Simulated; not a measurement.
# GdAg2: the cost of one run

Program: an electronic-structure code. Level of theory: DFT PBE, scalar-relativistic, plane waves, PAW. These are calculated values, not measurements.

1 further run of the same task is left out (set aside as unsound or not needed).

## (1) The starting structure

Symmetry: I4/mmm, No. 139, tetragonal system. Conventional cell: a = 3.781 Å, b = 3.781 Å, c = 9.255 Å, α = 90.00°, β = 90.00°, γ = 90.00°. Gd (site symmetry 4/mmm) has 10 Ag at 3.08 to 3.10 Å as nearest neighbours. Around Ag (site symmetry 4mm) lie 5 Ag at 3.05 to 3.11 Å and 5 Gd at 3.08 to 3.10 Å.

As a file:

```cif
data_structure
_symmetry_space_group_name_H-M 'I4/mmm'
_symmetry_Int_Tables_number 139
_cell_length_a 3.7813
_cell_length_b 3.7813
_cell_length_c 9.2550
_cell_angle_alpha 90.000
_cell_angle_beta 90.000
_cell_angle_gamma 90.000
_cell_volume 132.33
loop_
_atom_site_label
_atom_site_type_symbol
_atom_site_symmetry_multiplicity
_atom_site_Wyckoff_symbol
_atom_site_fract_x
_atom_site_fract_y
_atom_site_fract_z
_atom_site_occupancy
Gd1 Gd 2 a 0.00000 0.00000 0.00000 1
Ag1 Ag 4 e 0.00000 0.00000 0.33530 1
```

## (5) The grid

Atoms count from 1 in the order of the input.

The energy is mapped over a free internal coordinate and the cell.

The axes are (1) shift of Ag2 along [0 0 1], its symmetry partners moved as symmetry demands (measured in the relaxed cell): 5 values from −0.250 Å; (2) volume per atom at fixed shape: 5 values from 20.57 to 24.15 Å³.

Nothing else is relaxed (all other coordinates fixed). Energies count from the relaxed crystal. Points are written as (first, second).

(The set-up runs are not shown.)

## (6) Point (0.000 Å, 20.57 Å³)

Contents of input.yaml:

```yaml
crystal:
  lattice:
    - [-1.8369238598, 1.8369238598, 4.5731852784]
    - [1.8369238598, -1.8369238598, 4.5731852784]
    - [1.8369238598, 1.8369238598, -4.5731852784]
  atoms:
    - { symbol: Gd, position: [0.0, 0.0, 0.0], spin: 7.67 }
    - { symbol: Ag, position: [0.3283608749, 0.3283608749, 0.0] }
    - { symbol: Ag, position: [0.6716391251, 0.6716391251, 0.0] }
basis:
  ecutwfc: 420
kpoints:
  mp_grid: { grid: [14, 14, 14] }
hamiltonian:
  xc: pbe
scf:
  occupations: { method: gaussian, width: 0.15 }
output:
  forces: true
  stress: true
  eigenvalues: true
  populations: true
magnetization:
  spin_polarized: true
```

The run is started by

```console
$ dft run input.yaml --threads 4 --pin off --max-ram 10240MiB --backend cpu --events-out ev --progress --plain --runs-dir out
```

What time and memory should one allow on 4 threads of Arm Neoverse V1, shared host?

About 29 s, with a peak of 1 GiB.
